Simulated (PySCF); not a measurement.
# One shape, several levels: C7H14O (3-heptanone)

Aim: a comparison of 4 runs (B3LYP/def2-SVP, BHLYP/def2-SVP, M06-2X/def2-SVP, PBE0/def2-SVP) of C7H14O (3-heptanone). Input form: a Python script.

Program for the calculation: PySCF 2.14.0.

## Step 1: Starting point

C7H14O has 22 atoms, charge 0, and is taken as a singlet. As SMILES, `CCCCC(=O)CC`. Geometry: relaxed at PBE0-D4/def2-TZVP. This is one conformer, not always the lowest.

Some bond lengths: C1–C2 1.518 Å, C2–C3 1.520 Å, C3–C4 1.531 Å, C4–C5 1.509 Å, C5–O6 1.208 Å, C5–C7 1.512 Å, C7–C8 1.527 Å, C1–H9 1.092 Å, C1–H10 1.094 Å, C1–H11 1.094 Å, C2–H12 1.096 Å, C2–H13 1.095 Å, C3–H14 1.095 Å, C3–H15 1.096 Å, C4–H16 1.096 Å, C4–H17 1.092 Å. Some angles: C1–C2–C3 112.5°, C2–C3–C4 113.7°, C3–C4–C5 112.0°, C4–C5–O6 121.9°, C4–C5–C7 117.2°, O6–C5–C7 120.9°, C5–C7–C8 109.8°, C1–C2–H12 109.9°, C1–C2–H13 109.8°, C3–C2–H12 109.1°.

## Step 2: A single-point energy at B3LYP/def2-SVP (run 1)

run.py reads:

```python
# 3-heptanone
from pyscf import gto, dft

mol = gto.M(
    atom=[
    ('C', (-0.648760, -3.126130, 0.770220)),
    ('C', (0.213990, -1.876940, 0.749420)),
    ('C', (-0.596350, -0.608160, 0.960500)),
    ('C', (0.251070, 0.666400, 0.979850)),
    ('C', (0.949460, 0.902340, -0.336920)),
    ('O', (2.132150, 0.702510, -0.476530)),
    ('C', (0.109890, 1.429400, -1.478890)),
    ('C', (0.181260, 2.954640, -1.514140)),
    ('H', (-0.050390, -4.027480, 0.621370)),
    ('H', (-1.173190, -3.229270, 1.724570)),
    ('H', (-1.405630, -3.096690, -0.018960)),
    ('H', (0.984860, -1.942610, 1.525100)),
    ('H', (0.755550, -1.816570, -0.200190)),
    ('H', (-1.136560, -0.676170, 1.910810)),
    ('H', (-1.365830, -0.532380, 0.183250)),
    ('H', (-0.394820, 1.523900, 1.198380)),
    ('H', (1.014160, 0.599600, 1.758310)),
    ('H', (-0.929630, 1.107150, -1.372760)),
    ('H', (0.508800, 1.016660, -2.407620)),
    ('H', (-0.204320, 3.395580, -0.591350)),
    ('H', (1.213650, 3.284980, -1.641560)),
    ('H', (-0.409340, 3.349260, -2.342880)),
],
    verbose=4,
    spin=0,
    basis='def2-svp',
    max_memory=1860,
)

calc0 = dft.RKS(mol)
calc0.xc = 'b3lyp'
calc0.grids.level = 5
calc0.conv_tol = 1e-10
calc0.kernel()
if not calc0.converged:
    calc0 = calc0.newton().run(calc0.mo_coeff, calc0.mo_occ)

e_final = calc0.e_tot
print('E(%s) = %.9f' % ('B3LYP', e_final))
```

Command:

```sh
$ OMP_NUM_THREADS=1 python run.py
```

The log of the run:

```text
PySCF version 2.14.0

[... 92 lines left out ...]
converged SCF energy = -350.150471653817
E(B3LYP) = -350.150471654
```

Wall time 1.9 min (1 thread of Intel Xeon at 2.70GHz, shared host); peak memory 1.7 GiB.

## Step 3: The energy at BHLYP/def2-SVP (run 2)

run.py reads:

```python
from pyscf import gto, dft

molecule = gto.M(
    atom='''
C   -0.648760  -3.126130   0.770220
C    0.213990  -1.876940   0.749420
C   -0.596350  -0.608160   0.960500
C    0.251070   0.666400   0.979850
C    0.949460   0.902340  -0.336920
O    2.132150   0.702510  -0.476530
C    0.109890   1.429400  -1.478890
C    0.181260   2.954640  -1.514140
H   -0.050390  -4.027480   0.621370
H   -1.173190  -3.229270   1.724570
H   -1.405630  -3.096690  -0.018960
H    0.984860  -1.942610   1.525100
H    0.755550  -1.816570  -0.200190
H   -1.136560  -0.676170   1.910810
H   -1.365830  -0.532380   0.183250
H   -0.394820   1.523900   1.198380
H    1.014160   0.599600   1.758310
H   -0.929630   1.107150  -1.372760
H    0.508800   1.016660  -2.407620
H   -0.204320   3.395580  -0.591350
H    1.213650   3.284980  -1.641560
H   -0.409340   3.349260  -2.342880
''',
    charge=0,
    spin=0,
    basis='def2-svp',
    max_memory=1860,
    verbose=3,
)

ks = dft.RKS(molecule, xc='bhandhlyp')
ks.conv_tol = 1e-10
ks.grids.level = 5
ks.kernel()
if not ks.converged:
    ks = ks.newton().run(ks.mo_coeff, ks.mo_occ)

energy = ks.e_tot
print(f'total energy: {energy:.8f} hartree')
```

Command:

```sh
$ OMP_NUM_THREADS=1 python run.py
```

The log of the run:

```text
converged SCF energy = -349.927822061696
total energy: -349.92782206 hartree
```

Run time: 1.9 min. Hardware: 1 thread of Intel Xeon at 2.70GHz, shared host; peak memory 1.7 GiB.

Run 3 isn't shown in full; the table further down has it.

## Step 4: A single-point energy at PBE0/def2-SVP (run 4)

calc.py reads:

```python
# 3-heptanone
from pyscf import gto, dft

system = gto.Mole()
system.atom = [
    ('C', (-0.648760, -3.126130, 0.770220)),
    ('C', (0.213990, -1.876940, 0.749420)),
    ('C', (-0.596350, -0.608160, 0.960500)),
    ('C', (0.251070, 0.666400, 0.979850)),
    ('C', (0.949460, 0.902340, -0.336920)),
    ('O', (2.132150, 0.702510, -0.476530)),
    ('C', (0.109890, 1.429400, -1.478890)),
    ('C', (0.181260, 2.954640, -1.514140)),
    ('H', (-0.050390, -4.027480, 0.621370)),
    ('H', (-1.173190, -3.229270, 1.724570)),
    ('H', (-1.405630, -3.096690, -0.018960)),
    ('H', (0.984860, -1.942610, 1.525100)),
    ('H', (0.755550, -1.816570, -0.200190)),
    ('H', (-1.136560, -0.676170, 1.910810)),
    ('H', (-1.365830, -0.532380, 0.183250)),
    ('H', (-0.394820, 1.523900, 1.198380)),
    ('H', (1.014160, 0.599600, 1.758310)),
    ('H', (-0.929630, 1.107150, -1.372760)),
    ('H', (0.508800, 1.016660, -2.407620)),
    ('H', (-0.204320, 3.395580, -0.591350)),
    ('H', (1.213650, 3.284980, -1.641560)),
    ('H', (-0.409340, 3.349260, -2.342880)),
]
system.spin = 0
system.verbose = 3
system.charge = 0
system.max_memory = 1860
system.basis = 'def2-svp'
system.build()

calc0 = dft.RKS(system, xc='pbe0')
calc0.conv_tol = 1e-10
calc0.grids.level = 5
calc0.kernel()
if not calc0.converged:
    calc0 = calc0.newton().run(calc0.mo_coeff, calc0.mo_occ)

e_final = calc0.e_tot
print(f'total energy: {e_final:.8f} hartree')
```

Command:

```sh
$ OMP_NUM_THREADS=1 python calc.py
```

The log of the run:

```text
converged SCF energy = -349.732344876509
total energy: -349.73234488 hartree
```

It took 1.9 min on 1 thread of Intel Xeon at 2.70GHz, shared host; peak memory 1.7 GiB.

## Step 5: The series

```csv
run,level,energy (Eh),dipole moment (D),HOMO energy (eV),LUMO energy (eV),wall time
1,B3LYP/def2-SVP,-350.150472,2.63,-6.56,-0.43,1.9 min
2,BHLYP/def2-SVP,-349.927822,2.82,-8.40,1.07,1.9 min
3,M06-2X/def2-SVP,-349.961968,2.69,-8.40,0.87,3.3 min
4,PBE0/def2-SVP,-349.732345,2.67,-6.84,-0.21,1.9 min
```

## Step 6: Results

| quantity | value |
| --- | --- |
| run 4: total energy | -349.73234 Eh |
| run 4: dipole moment | 2.67 D |
| run 4: HOMO energy | -6.84 eV |
| run 4: LUMO energy | -0.21 eV |
| run 4: HOMO–LUMO gap | 6.63 eV |

The dipole moment (its size) runs from 2.63 D (B3LYP/def2-SVP) to 2.82 D (BHLYP/def2-SVP). The HOMO–LUMO gap runs from 6.13 eV (B3LYP/def2-SVP) to 9.47 eV (BHLYP/def2-SVP). Totals of different functionals can't be ranked against each other. All runs together took 9 min, the longest 3.3 min.
